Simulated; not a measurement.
**Cs2Sb: one candidate of a structure search**

The task: take a trial cell of Cs2Sb to zero force and stress.

Program: an electronic-structure code. Level of theory: DFT PBE, scalar-relativistic, plane waves, PAW. These are calculated values, not measurements.

1 further run of the same task is left out (it didn't finish).

## 1. The structure to begin with

It takes space group P-6m2 (No. 187, hexagonal). The conventional cell has a = 4.304 Å, b = 4.304 Å, c = 9.973 Å, α = 90.00°, β = 90.00°, γ = 120.00°. Cs (site symmetry 3m) is surrounded by 3 Sb at 3.89 Å and 7 Cs at 3.98 to 4.30 Å. Sb (site symmetry -6m2) is surrounded by 6 Cs at 3.89 Å and 6 Sb at 4.30 Å.

As a file:

```cif
data_structure
_symmetry_space_group_name_H-M 'P-6m2'
_symmetry_Int_Tables_number 187
_cell_length_a 4.3037
_cell_length_b 4.3037
_cell_length_c 9.9732
_cell_angle_alpha 90.000
_cell_angle_beta 90.000
_cell_angle_gamma 120.000
_cell_volume 159.97
loop_
_atom_site_label
_atom_site_type_symbol
_atom_site_symmetry_multiplicity
_atom_site_Wyckoff_symbol
_atom_site_fract_x
_atom_site_fract_y
_atom_site_fract_z
_atom_site_occupancy
Cs1 Cs 2 i 0.66667 0.33333 0.80023 1
Sb1 Sb 1 b 0.00000 0.00000 0.50000 1
```

The cell is invented: random cell by space group and Wyckoff sites (P-6m2, No. 187). The dimensions are guesses.

## 2. A first look at the guess

input.yaml

```yaml
crystal:
  lattice:
    - [4.30367373, 0.0, 0.0]
    - [-2.15183687, 3.72709078, 0.0]
    - [0.0, 0.0, 9.97317024]
  atoms:
    - { symbol: Cs, position: [0.0, 0.0, 0.80022748] }
    - { symbol: Cs, position: [0.0, 0.0, 0.19977252] }
    - { symbol: Sb, position: [0.33333333, 0.66666667, 0.5] }
basis:
  ecutwfc: 420
kpoints:
  mp_grid: { grid: [6, 6, 2] }
hamiltonian:
  xc: pbe
scf:
  occupations: { method: gaussian, width: 0.1 }
  lower_state_search: "off"
output:
  forces: true
  stress: true
  eigenvalues: true
```

Command:

```console
$ dft run input.yaml --threads 1 --pin off --max-ram 2560MiB --backend cpu --events-out ev --progress --plain --runs-dir out
```

Output (excerpt; [...] marks lines left out):

```text
Warning: RAYON_NUM_THREADS=1 ignored (pool sized by the plan → 1); use --threads N
[...]
Pseudopotentials: kind: paw
Pseudopotential: Cs, paw, valence charge 9, recommended cutoff 420 eV (normal), Cs.paw
Pseudopotential: Sb, paw, valence charge 15, recommended cutoff 420 eV (normal), Sb.paw
Functional definition: PBE
[...]
Crystal: 3 atoms, lattice volume = 159.971 Å³
Basis set: ecut = 420 eV, 3099 PW (Γ), exchange–correlation on 60×60×144 points (8 copies of the dense FFT grid, shifted against one another)
Bands: 21, of which v1, the nominal top of the filled ones, is band 17 counted from 1 (16 counted from 0)
Symmetry: 12 space group operations
Space group: P-6m2 (ITA 187), of the structure as read, at distance tolerance 5.4e-5 Å
[...]
SCF iter   9: F=-17825.713393 eV  HF=-17825.713393 eV  |F-HF|=1.16e-8  |Δ(HF+E_count)|=   3.49e-8  Δρ=1.32e-6  dr2=1.91e-8  ethr=3.03e-10  ⟨swp⟩=7.3  Hψ=1403  notcnv=0
[...]
SCF converged after 9 iterations
Free energy (F): -17825.713393 eV
[...]
E sigma→0 (E₀):  -17825.705703 eV
Entropy (-TS):   -0.015379 eV (-5.126 meV/atom)
Fermi energy:    5.729486 eV
[...]
--- Forces (eV/Å), atoms counted from 1 ---
  atom   1  Cs     0.00000000     0.00000000    -0.65400547
  atom   2  Cs     0.00000000     0.00000000     0.65400547
  atom   3  Sb     0.00000000     0.00000000     0.00000000
[...]
--- Stress (GPa, compression-positive) ---
        0.244888       0.000000       0.000000
        0.000000       0.244888       0.000000
        0.000000       0.000000      -0.792742
  P = ⅓ Tr σ = -0.1010 GPa (-1.010 kbar)
--- Band table (eV; the first three rows and the last of 14) ---
[... band rows left out ...]
[...]
```

Run time: 3.5 s. Hardware: 1 thread of Intel Xeon Platinum 8488C (Sapphire Rapids), shared host; peak memory 0.41 GiB.

From the probe: pressure -0.1 GPa, largest force 0.65 eV/Å, gap on this mesh none (metal). A guess like this is first relaxed loosely on the coarse mesh.

(Part 1 of 3 ends here.)
